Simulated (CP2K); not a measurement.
# CH2BFOS (SMILES OC1(F)BS1) at PM6

What is the energy difference between two shapes of CH2BFOS at PM6? 

The results are computed with CP2K 2026.2.

1 further run of the same task is left out (set aside as unsound or not needed).

## Step 1: Starting point

CH2BFOS: 7 atoms, total charge 0, spin state singlet. As SMILES, `OC1(F)BS1`. The shape is that of a GFN2-xTB optimisation. This is one conformer, not always the lowest.

Bond lengths: O1–C2 1.341 Å, C2–F3 1.375 Å, C2–B4 1.538 Å, C2–S5 1.899 Å, B4–S5 1.725 Å, O1–H6 0.970 Å, B4–H7 1.151 Å. Some angles: O1–C2–F3 110.7°, O1–C2–B4 126.0°, O1–C2–S5 116.7°, F3–C2–B4 121.1°, F3–C2–S5 110.2°, B4–C2–S5 59.1°, C2–B4–S5 70.9°, C2–S5–B4 50.0°, C2–O1–H6 111.7°, C2–B4–H7 147.6°.

## Step 2: Energy and forces at PM6

qs.inp reads:

```
&GLOBAL
   PROJECT_NAME qs
   RUN_TYPE ENERGY_FORCE
   PRINT_LEVEL MEDIUM
&END GLOBAL

&FORCE_EVAL
   METHOD QUICKSTEP
   &DFT
      CHARGE 0
      MULTIPLICITY 1
      &QS
         METHOD PM6
         EPS_DEFAULT 1.0E-10
         &SE
            &COULOMB
               CUTOFF [angstrom] 50
               RC_RANGE [angstrom] 0
            &END COULOMB
            &EXCHANGE
               CUTOFF [angstrom] 50
               RC_RANGE [angstrom] 0
            &END EXCHANGE
         &END SE
      &END QS
      &POISSON
         PERIODIC NONE
         POISSON_SOLVER ANALYTIC
      &END POISSON
      &SCF
         SCF_GUESS ATOMIC
         EPS_SCF 1.0E-06
         MAX_SCF 100
         ADDED_MOS 2
         &DIAGONALIZATION
            ALGORITHM STANDARD
         &END DIAGONALIZATION
         &MIXING
            METHOD DIRECT_P_MIXING
            ALPHA 0.4
         &END MIXING
      &END SCF
      &PRINT
         &MOMENTS
            PERIODIC F
            REFERENCE COM
            MAX_MOMENT 1
         &END MOMENTS
         &MO ON
            ENERGIES T
            OCCUPATION_NUMBERS T
            NDIGITS 6
            &EACH
               QS_SCF 0
            &END EACH
            ADD_LAST NUMERIC
         &END MO
         &HIRSHFELD OFF
         &END HIRSHFELD
      &END PRINT
   &END DFT
   &SUBSYS
      &CELL
         ABC [angstrom] 18.1 18.5 20.3
         PERIODIC NONE
      &END CELL
      &COORD
         O      8.360045     9.489030    11.497110
         C      9.005615     9.150590    10.370940
         F      9.743555     8.005260    10.559680
         B      8.691395     9.669520     8.957220
         S     10.078445    10.494740     9.566370
         H      8.930595     9.402640    12.276230
         H      8.021555     9.601240     8.023770
      &END COORD
   &END SUBSYS
   &PRINT
      &FORCES ON
      &END FORCES
   &END PRINT
&END FORCE_EVAL
```

On the command line:

```bash
$ OMP_NUM_THREADS=1 cp2k.psmp qs.inp > qs.out
```

Output:

```text
CP2K| version string:                                       CP2K version 2026.2
[...]
 GLOBAL| Method name                                                        CP2K
[...]
 GLOBAL| Run type                                                   ENERGY_FORCE
[...]
                             - Atoms:                                          7
[...]
                             - Spherical basis functions:                     27
[...]
 Number of electrons:                                                         28
[...]
     1 P_Mix/Diag. 0.40E+00    0.0     0.73667108       -36.8693435515 -3.69E+01
[...]
    20 DIIS/Diag.  0.26E-06    0.0     0.00000094       -41.9487554718 -6.82E-12
  *** SCF run converged in    20 steps ***
  Core-core repulsion energy [eV]:                           1879.11302066256189
  Core Hamiltonian energy [eV]:                             -1866.68878530057509
  Two-electron integral energy [eV]:                        -2307.81584562180115
  Electronic energy [eV]:                                   -3020.59670811147589
  Total energy [eV]:                                        -1141.48368744891377
  Atomic reference energy [eV]:                              1138.35496056285047
  Heat of formation [kcal/mol]:                               -72.15016172545673
[...]
 SE_DIPOLE| Moment [Debye]          0.33923296      -0.17073687      -0.21287364
 SE_DIPOLE| Derivative [a.u.]       0.00000000       0.00000000       0.00000000
 ENERGY| Total FORCE_EVAL ( QS ) energy [hartree]            -41.948755471835987
 FORCES| Atomic forces [hartree/bohr]
 FORCES|   Atom     x               y               z               |f|
 FORCES|      1 -4.77620652E-04 -4.19300246E-03 -8.20598356E-03   9.22754340E-03
 FORCES|      2  1.52197903E-02 -3.62054448E-02  1.89217860E-02   4.35948418E-02
 FORCES|      3 -1.80592154E-02  2.62958582E-02 -1.18148401E-03   3.19218314E-02
 FORCES|      4 -9.46802100E-03  5.17587216E-03 -2.24173021E-02   2.48790777E-02
 FORCES|      5  2.08522299E-02  1.34498387E-02  4.27761189E-03   2.51795873E-02
 FORCES|      6  2.42440633E-03  1.70257232E-04  1.57481601E-02   1.59345938E-02
 FORCES|      7 -1.04915696E-02 -4.69337906E-03 -7.14278832E-03   1.35321936E-02
 FORCES| Sum     6.24500451E-17 -4.54497551E-16  9.43689571E-16
 FORCES| Total atomic force                                       1.04929407E-15
[...]
```

It took 1.3 s on 1 thread of Intel Xeon Platinum 8375C at 2.90GHz (Ice Lake), shared host; peak memory 0.18 GiB.

## Step 3: The distorted shape, same level

calc.inp reads:

```
&GLOBAL
  PROJECT_NAME calc
  RUN_TYPE ENERGY_FORCE
  PRINT_LEVEL MEDIUM
&END GLOBAL

&FORCE_EVAL
  METHOD Quickstep
  &DFT
    CHARGE 0
    MULTIPLICITY 1
    ! Quickstep
    &QS
      METHOD PM6
      EPS_DEFAULT 1.0E-10
      &SE
        &COULOMB
          CUTOFF [angstrom] 50
          RC_RANGE [angstrom] 0
        &END COULOMB
        &EXCHANGE
          CUTOFF [angstrom] 50
          RC_RANGE [angstrom] 0
        &END EXCHANGE
      &END SE
    &END QS
    ! no periodic images
    &POISSON
      PERIODIC NONE
      POISSON_SOLVER ANALYTIC
    &END POISSON
    ! SCF settings
    &SCF
      SCF_GUESS ATOMIC
      EPS_SCF 1.0E-06
      MAX_SCF 100
      ADDED_MOS 2
      &DIAGONALIZATION
        ALGORITHM STANDARD
      &END DIAGONALIZATION
      &MIXING
        METHOD DIRECT_P_MIXING
        ALPHA 0.4
      &END MIXING
    &END SCF
    ! extra output
    &PRINT
      &MOMENTS
        PERIODIC F
        REFERENCE COM
        MAX_MOMENT 1
      &END MOMENTS
      &MO ON
        ENERGIES T
        OCCUPATION_NUMBERS T
        NDIGITS 6
        &EACH
          QS_SCF 0
        &END EACH
        ADD_LAST NUMERIC
      &END MO
      &HIRSHFELD OFF
      &END HIRSHFELD
    &END PRINT
  &END DFT
  &SUBSYS
    ! box in angstrom
    &CELL
      ABC [angstrom] 18.1 18.5 20.3
      PERIODIC NONE
    &END CELL
    &COORD
      O      8.360045     9.489030    11.497110
      C      8.791067     8.881783    10.531840
      F      9.743555     8.005260    10.559680
      B      8.691395     9.669520     8.957220
      S     10.078445    10.494740     9.566370
      H      8.930595     9.402640    12.276230
      H      8.021555     9.601240     8.023770
    &END COORD
  &END SUBSYS
  ! extra output
  &PRINT
    &FORCES ON
    &END FORCES
  &END PRINT
&END FORCE_EVAL
```

On the command line:

```bash
$ OMP_NUM_THREADS=1 cp2k.psmp -i calc.inp -o calc.out
```

Output:

```text
CP2K| version string:                                       CP2K version 2026.2
[...]
 GLOBAL| Method name                                                        CP2K
[...]
 GLOBAL| Run type                                                   ENERGY_FORCE
[...]
                             - Atoms:                                          7
[...]
                             - Spherical basis functions:                     27
[...]
 Number of electrons:                                                         28
[...]
     1 P_Mix/Diag. 0.40E+00    0.0     0.74285503       -36.7950492297 -3.68E+01
[...]
    20 DIIS/Diag.  0.28E-06    0.0     0.00000097       -41.9220448262 -1.70E-11
  *** SCF run converged in    20 steps ***
  Core-core repulsion energy [eV]:                           1875.48801937254120
  Core Hamiltonian energy [eV]:                             -1864.17543916313321
  Two-electron integral energy [eV]:                        -2304.13886805358925
  Electronic energy [eV]:                                   -3016.24487318992806
  Total energy [eV]:                                        -1140.75685381738685
  Atomic reference energy [eV]:                              1138.35496056285047
  Heat of formation [kcal/mol]:                               -55.38897867180804
[...]
 SE_DIPOLE| Moment [Debye]          2.15991269       1.68163307      -2.04314603
 SE_DIPOLE| Derivative [a.u.]       0.00000000       0.00000000       0.00000000
 ENERGY| Total FORCE_EVAL ( QS ) energy [hartree]            -41.922044826197769
 FORCES| Atomic forces [hartree/bohr]
 FORCES|   Atom     x               y               z               |f|
 FORCES|      1 -2.14106373E-02  2.00716381E-02  7.31996986E-02   7.88636920E-02
 FORCES|      2  7.36789425E-03 -1.64587574E-03 -1.49101488E-01   1.49292493E-01
 FORCES|      3  9.64446036E-03 -1.81409976E-02  1.99996090E-02   2.86722125E-02
 FORCES|      4  2.91492784E-02  6.31125560E-03  3.25818472E-02   4.41711347E-02
 FORCES|      5 -1.32742507E-02 -7.80432547E-03 -7.52495593E-03   1.71387919E-02
 FORCES|      6  1.60103692E-03  9.96362880E-03  3.44135111E-02   3.58626123E-02
 FORCES|      7 -1.30777819E-02 -8.75532370E-03 -3.56822153E-03   1.61374186E-02
 FORCES| Sum    -9.57567359E-16  6.45317133E-16  2.77555756E-16
 FORCES| Total atomic force                                       1.18760543E-15
[...]
```

It took 1.3 s on 1 thread of Intel Xeon Platinum 8375C at 2.90GHz (Ice Lake), shared host; peak memory 0.19 GiB.

## Step 4: What came out

At PM6:

```
                                                  quantity           value
                                 first shape: total energy    -41.94876 Eh
                                first shape: dipole moment          0.44 D
                                  first shape: HOMO energy       -10.13 eV
                                  first shape: LUMO energy        -0.84 eV
                                first shape: HOMO–LUMO gap         9.29 eV
    first shape: heat of formation at this unrelaxed shape  -72.2 kcal/mol
                     first shape: largest force on an atom      2.242 eV/Å
                             distorted shape: total energy    -41.92204 Eh
                            distorted shape: dipole moment          3.42 D
                              distorted shape: HOMO energy        -9.10 eV
                              distorted shape: LUMO energy        -0.81 eV
                            distorted shape: HOMO–LUMO gap         8.29 eV
distorted shape: heat of formation at this unrelaxed shape  -55.4 kcal/mol
                 distorted shape: largest force on an atom      7.677 eV/Å
                    energy change with the atoms displaced        0.727 eV
```

What this shows: With the atoms displaced the energy rises by 0.73 eV (16.8 kcal/mol). The first shape isn't relaxed at this level, so the change isn't measured from a minimum. The largest force (first shape) is 2.24 eV/Å: the shape isn't a stationary point for this species at this level.
